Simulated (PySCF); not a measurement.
# C₂H₃BF₂O₂: NMR shifts at several levels of theory, part 2 of 2

PySCF 2.14.0. Atoms count from 0.

## (9) Shielding tensors: PBE0/aug-cc-pVDZ

What the job is given:

```
{"job": {"kind": "nmr", "xc": "PBE0", "basis": "aug-cc-pVDZ", "pop": true}, "charge": 0, "multiplicity": 1}
O      0.710860    -0.615666    -1.212539
C      1.559905    -0.448169    -0.333884
O      1.245689    -0.033283     0.839203
C     -0.206907     0.181094     0.913847
B     -0.779805    -0.210731    -0.564616
F     -1.229648     0.820094    -1.321920
F     -1.520165    -1.343089    -0.640188
H      2.628362    -0.644179    -0.505182
H     -0.561634    -0.459192     1.732317
H     -0.340532     1.234276     1.193998
```

Level: GIAO PBE0/aug-cc-pVDZ NMR shielding, non-relativistic, gas phase.

Log:

```text
coarse grid: 9464 points
cycle   1  E = -452.5778827350  dE =  1.203e+00  |g| = 8.849e-01  |ddm| = 7.083e+00
cycle   2  E = -452.3808007673  dE =  1.971e-01  |g| = 1.399e+00  |ddm| = 2.706e+00
cycle   3  E = -452.7182906799  dE = -3.375e-01  |g| = 1.625e-01  |ddm| = 1.622e+00
cycle   4  E = -452.7221207202  dE = -3.830e-03  |g| = 8.004e-02  |ddm| = 2.527e-01
cycle   5  E = -452.7232826292  dE = -1.162e-03  |g| = 1.290e-02  |ddm| = 9.180e-02
cycle   6  E = -452.7233108151  dE = -2.819e-05  |g| = 5.392e-03  |ddm| = 2.359e-02
cycle   7  E = -452.7233157034  dE = -4.888e-06  |g| = 8.951e-04  |ddm| = 6.742e-03
final grid: 95368 points
cycle   8  E = -452.7255032526  dE = -3.101e-05  |g| = 1.182e-02  |ddm| = 1.110e-01
cycle   9  E = -452.7254705154  dE =  3.274e-05  |g| = 1.798e-02  |ddm| = 3.597e-02
cycle  10  E = -452.7255283176  dE = -5.780e-05  |g| = 1.229e-03  |ddm| = 2.066e-02
cycle  11  E = -452.7255285993  dE = -2.818e-07  |g| = 4.350e-04  |ddm| = 2.020e-03
cycle  12  E = -452.7255286278  dE = -2.852e-08  |g| = 1.871e-04  |ddm| = 6.209e-04
cycle  13  E = -452.7255286347  dE = -6.900e-09  |g| = 3.031e-05  |ddm| = 2.620e-04
cycle  14  E = -452.7255286349  dE = -2.005e-10  |g| = 7.187e-06  |ddm| = 6.436e-05
converged SCF energy = -452.7255286349

GIAO shielding tensors (ppm)
atom      isotropic    diamagn.    paramagn.     s11        s22        s33       span
  0 O        3.266     376.745    -373.478   -170.256    -65.199    245.254    415.511
  1 C       25.112     245.646    -220.534    -45.620     22.879     98.079    143.699
  2 O      103.465     374.943    -271.478    -66.886    145.236    232.044    298.931
  3 C      132.509     215.147     -82.638    103.904    112.305    181.317     77.414
  4 B      102.136     192.998     -90.862     94.769    103.820    107.820     13.051
  5 F      329.910     462.847    -132.937    281.068    341.939    366.722     85.654
  6 F      330.357     462.600    -132.244    281.726    342.070    367.274     85.548
  7 H       23.384      30.511      -7.127     20.238     23.536     26.377      6.139
  8 H       27.745      30.857      -3.111     24.868     26.859     31.509      6.640
  9 H       27.744      30.809      -3.065     24.881     26.860     31.492      6.611
```

It took 19 s on 1 thread of Arm Neoverse V2, shared host; peak memory 0.9 GiB.

In short: δ C1 170.0, C3 62.6, O0 332.6, O2 232.4, H7 8.01, H8 3.65 ppm (means over like atoms).

## (10) Shielding tensors: PBE0/IGLO-III

Same as in step 9 but for these lines:

```diff
@@ -1,2 +1,2 @@
-{"job": {"kind": "nmr", "xc": "PBE0", "basis": "aug-cc-pVDZ", "pop": true}, "charge": 0, "multiplicity": 1}
+{"job": {"kind": "nmr", "xc": "PBE0", "basis": "IGLO-III", "pop": true}, "charge": 0, "multiplicity": 1}
 O      0.710860    -0.615666    -1.212539
```

Level: GIAO PBE0/IGLO-III NMR shielding, non-relativistic, gas phase.

Log:

```text
coarse grid: 9464 points
cycle   1  E = -452.7042847186  dE =  1.187e+00  |g| = 9.714e-01  |ddm| = 2.234e+00
cycle   2  E = -452.4799973167  dE =  2.243e-01  |g| = 1.551e+00  |ddm| = 9.448e-01
cycle   3  E = -452.8579450874  dE = -3.779e-01  |g| = 1.721e-01  |ddm| = 5.962e-01
cycle   4  E = -452.8614190715  dE = -3.474e-03  |g| = 1.019e-01  |ddm| = 1.018e-01
cycle   5  E = -452.8631645300  dE = -1.745e-03  |g| = 1.485e-02  |ddm| = 3.854e-02
cycle   6  E = -452.8631990552  dE = -3.453e-05  |g| = 6.278e-03  |ddm| = 7.759e-03
cycle   7  E = -452.8632049326  dE = -5.877e-06  |g| = 1.153e-03  |ddm| = 2.360e-03
final grid: 95368 points
cycle   8  E = -452.8671084181  dE = -1.230e-04  |g| = 1.335e-02  |ddm| = 5.801e-02
cycle   9  E = -452.8670717456  dE =  3.667e-05  |g| = 2.002e-02  |ddm| = 1.120e-02
cycle  10  E = -452.8671352973  dE = -6.355e-05  |g| = 1.410e-03  |ddm| = 6.865e-03
cycle  11  E = -452.8671355784  dE = -2.811e-07  |g| = 7.291e-04  |ddm| = 8.110e-04
cycle  12  E = -452.8671356565  dE = -7.808e-08  |g| = 2.864e-04  |ddm| = 3.362e-04
cycle  13  E = -452.8671356715  dE = -1.497e-08  |g| = 3.733e-05  |ddm| = 1.295e-04
cycle  14  E = -452.8671356717  dE = -2.484e-10  |g| = 1.020e-05  |ddm| = 2.131e-05
converged SCF energy = -452.8671356717

GIAO shielding tensors (ppm)
atom      isotropic    diamagn.    paramagn.     s11        s22        s33       span
  0 O      -28.440     395.692    -424.132   -219.230    -99.101    233.011    452.241
  1 C        4.216     252.774    -248.557    -69.971      3.690     78.929    148.900
  2 O       77.781     387.916    -310.136   -109.481    123.322    219.501    328.982
  3 C      115.346     250.594    -135.247     84.640     94.797    166.603     81.963
  4 B       90.642     188.997     -98.354     82.562     93.098     96.267     13.705
  5 F      319.512     468.111    -148.598    268.302    333.972    356.263     87.961
  6 F      319.985     467.501    -147.516    269.003    334.099    356.854     87.851
  7 H       23.461      26.614      -3.153     20.234     23.665     26.484      6.250
  8 H       27.794      29.919      -2.125     24.906     26.971     31.504      6.598
  9 H       27.793      30.207      -2.414     24.918     26.972     31.488      6.570
```

Wall time 32 s (1 thread of Arm Neoverse V2, shared host); peak memory 0.95 GiB.

Key values: δ C1 179.6, C3 68.4, O0 355.6, O2 249.4, H7 7.91, H8 3.58 ppm (means over like atoms).

## (11) Nuclear shieldings: PBE0/pcSseg-0

Same as in step 10 but for these lines:

```diff
@@ -1,2 +1,2 @@
-{"job": {"kind": "nmr", "xc": "PBE0", "basis": "IGLO-III", "pop": true}, "charge": 0, "multiplicity": 1}
+{"job": {"kind": "nmr", "xc": "PBE0", "basis": "pcSseg-0", "pop": true}, "charge": 0, "multiplicity": 1}
 O      0.710860    -0.615666    -1.212539
```

Level: GIAO PBE0/pcSseg-0 NMR shielding, non-relativistic, gas phase.

Log:

```text
coarse grid: 9464 points
cycle   1  E = -451.5789736804  dE =  1.182e+00  |g| = 8.538e-01  |ddm| = 3.301e+00
cycle   2  E = -451.4132467300  dE =  1.657e-01  |g| = 1.335e+00  |ddm| = 2.224e+00
cycle   3  E = -451.7187556835  dE = -3.055e-01  |g| = 1.859e-01  |ddm| = 1.237e+00
cycle   4  E = -451.7244323977  dE = -5.677e-03  |g| = 5.960e-02  |ddm| = 1.873e-01
cycle   5  E = -451.7250256700  dE = -5.933e-04  |g| = 1.841e-02  |ddm| = 5.127e-02
cycle   6  E = -451.7250823720  dE = -5.670e-05  |g| = 1.616e-03  |ddm| = 1.550e-02
cycle   7  E = -451.7250828508  dE = -4.788e-07  |g| = 7.124e-04  |ddm| = 2.482e-03
final grid: 95368 points
cycle   8  E = -451.6288300077  dE = -3.202e-05  |g| = 1.058e-02  |ddm| = 1.917e-02
cycle   9  E = -451.6288152820  dE =  1.473e-05  |g| = 1.431e-02  |ddm| = 2.218e-02
cycle  10  E = -451.6288468133  dE = -3.153e-05  |g| = 1.376e-03  |ddm| = 1.205e-02
cycle  11  E = -451.6288471389  dE = -3.256e-07  |g| = 3.758e-04  |ddm| = 1.301e-03
cycle  12  E = -451.6288471586  dE = -1.974e-08  |g| = 1.854e-04  |ddm| = 4.198e-04
cycle  13  E = -451.6288471649  dE = -6.304e-09  |g| = 3.993e-05  |ddm| = 1.748e-04
cycle  14  E = -451.6288471653  dE = -3.346e-10  |g| = 7.541e-06  |ddm| = 3.790e-05
converged SCF energy = -451.6288471653

GIAO shielding tensors (ppm)
atom      isotropic    diamagn.    paramagn.     s11        s22        s33       span
  0 O      -42.432     410.220    -452.652   -240.518   -143.907    257.129    497.647
  1 C        1.816     250.031    -248.215    -75.099     -7.189     87.736    162.835
  2 O       74.647     410.064    -335.417   -137.415    116.377    244.980    382.395
  3 C      123.038     263.725    -140.687     88.992    101.542    178.578     89.586
  4 B       95.332     182.677     -87.345     89.515     97.304     99.178      9.663
  5 F      318.291     472.615    -154.324    260.028    323.512    371.332    111.304
  6 F      318.762     471.707    -152.945    260.793    323.547    371.947    111.154
  7 H       24.648      25.991      -1.343     22.134     23.597     28.213      6.079
  8 H       28.812      31.686      -2.874     25.096     27.958     33.382      8.286
  9 H       28.812      31.867      -3.056     25.113     27.954     33.369      8.256
```

Run time: 4.9 s. Hardware: 1 thread of Arm Neoverse V2, shared host; peak memory 0.44 GiB.

Key values: δ C1 191.7, C3 70.5, O0 380.3, O2 263.2, H7 8.18, H8 4.02 ppm (means over like atoms).

## (12) Comparing the runs: NMR shifts

Shifts (ppm) of some atoms, chosen among heavy atoms and hydrogens apart, means over like atoms, with basis size and wall time:

| run | C1 | C3 | H7 | H8 | O0 | O2 | F5 | functions | time |
| --- | --- | --- | --- | --- | --- | --- | --- | --- | --- |
| PBE0/6-31G* | 162.1 | 61.3 | 7.71 | 3.44 | 314.4 | 215.8 | -134.0 | 104 | 7.9 s |
| PBE0/6-311+G(2d,p) | 175.0 | 65.8 | 7.93 | 3.53 | 346.0 | 242.7 | -147.4 | 207 | 20 s |
| PBE0/def2-SVP | 166.1 | 61.6 | 7.23 | 3.28 | 340.8 | 236.8 | -117.4 | 113 | 8.2 s |
| PBE0/def2-TZVP | 176.5 | 66.6 | 7.86 | 3.50 | 355.0 | 250.2 | -142.0 | 235 | 26 s |
| PBE0/cc-pVDZ | 167.0 | 63.0 | 7.49 | 3.28 | 341.6 | 240.0 | -129.3 | 113 | 9 s |
| PBE0/cc-pVTZ | 175.5 | 66.1 | 7.82 | 3.47 | 353.0 | 249.7 | -137.1 | 252 | 30 s |
| PBE0/aug-cc-pVDZ | 170.0 | 62.6 | 8.01 | 3.65 | 332.6 | 232.4 | -136.0 | 188 | 19 s |
| PBE0/IGLO-III | 179.6 | 68.4 | 7.91 | 3.58 | 355.6 | 249.4 | -145.1 | 275 | 32 s |
| PBE0/pcSseg-0 | 191.7 | 70.5 | 8.18 | 4.02 | 380.3 | 263.2 | -140.2 | 69 | 4.9 s |

## (13) Summary of results

This closing draws on all 2 parts.

| quantity | value |
| --- | --- |
| point group | Cs |
| rotational constants (main isotopes) | 4.47, 2.31, 2.20 GHz |
| 13C shifts against TMS (PBE0/6-31G*) | 162.1, 61.3 ppm |
| 1H shifts against TMS (PBE0/6-31G*, means over atoms taken as alike) | 7.71, 3.44 ppm |
| 17O shifts against H2O (PBE0/6-31G*) | 314.4, 215.8 ppm |
| 11B shifts against BF3·OEt2 (PBE0/6-31G*) | 8.6 ppm |
| 19F shifts against CFCl3 (PBE0/6-31G*, means over atoms taken as alike) | -134.0 ppm |
| range of the shift of O0 | 314.4 to 380.3 ppm |

**Reading.** Single values in the summary come from the first sound run of each kind (PBE0/6-31G*), which need not be the best level. The start of the PBE0/def2-SVP relaxation was shaken at random by about 0.01 Å, so part of the energy gained, and of the first lengths quoted, undoes that. Over 12 steps the energy fell by 0.131 eV; of the close pairs, O2–C3 changed most, 1.400 to 1.470 Å. In this geometry the neighbours of O0, B4 aren't those of the formula as drawn (a contact has closed or a bond stretched), so the shifts belong to this structure. At PBE0/6-31G*: Shielding is most anisotropic at O0 (span 423 ppm, paramagnetic term -389 ppm). In ppm, O0 moves most: its shift spreads over 65.9 ppm, from 314.4 (PBE0/6-31G*) to 380.3 (PBE0/pcSseg-0).
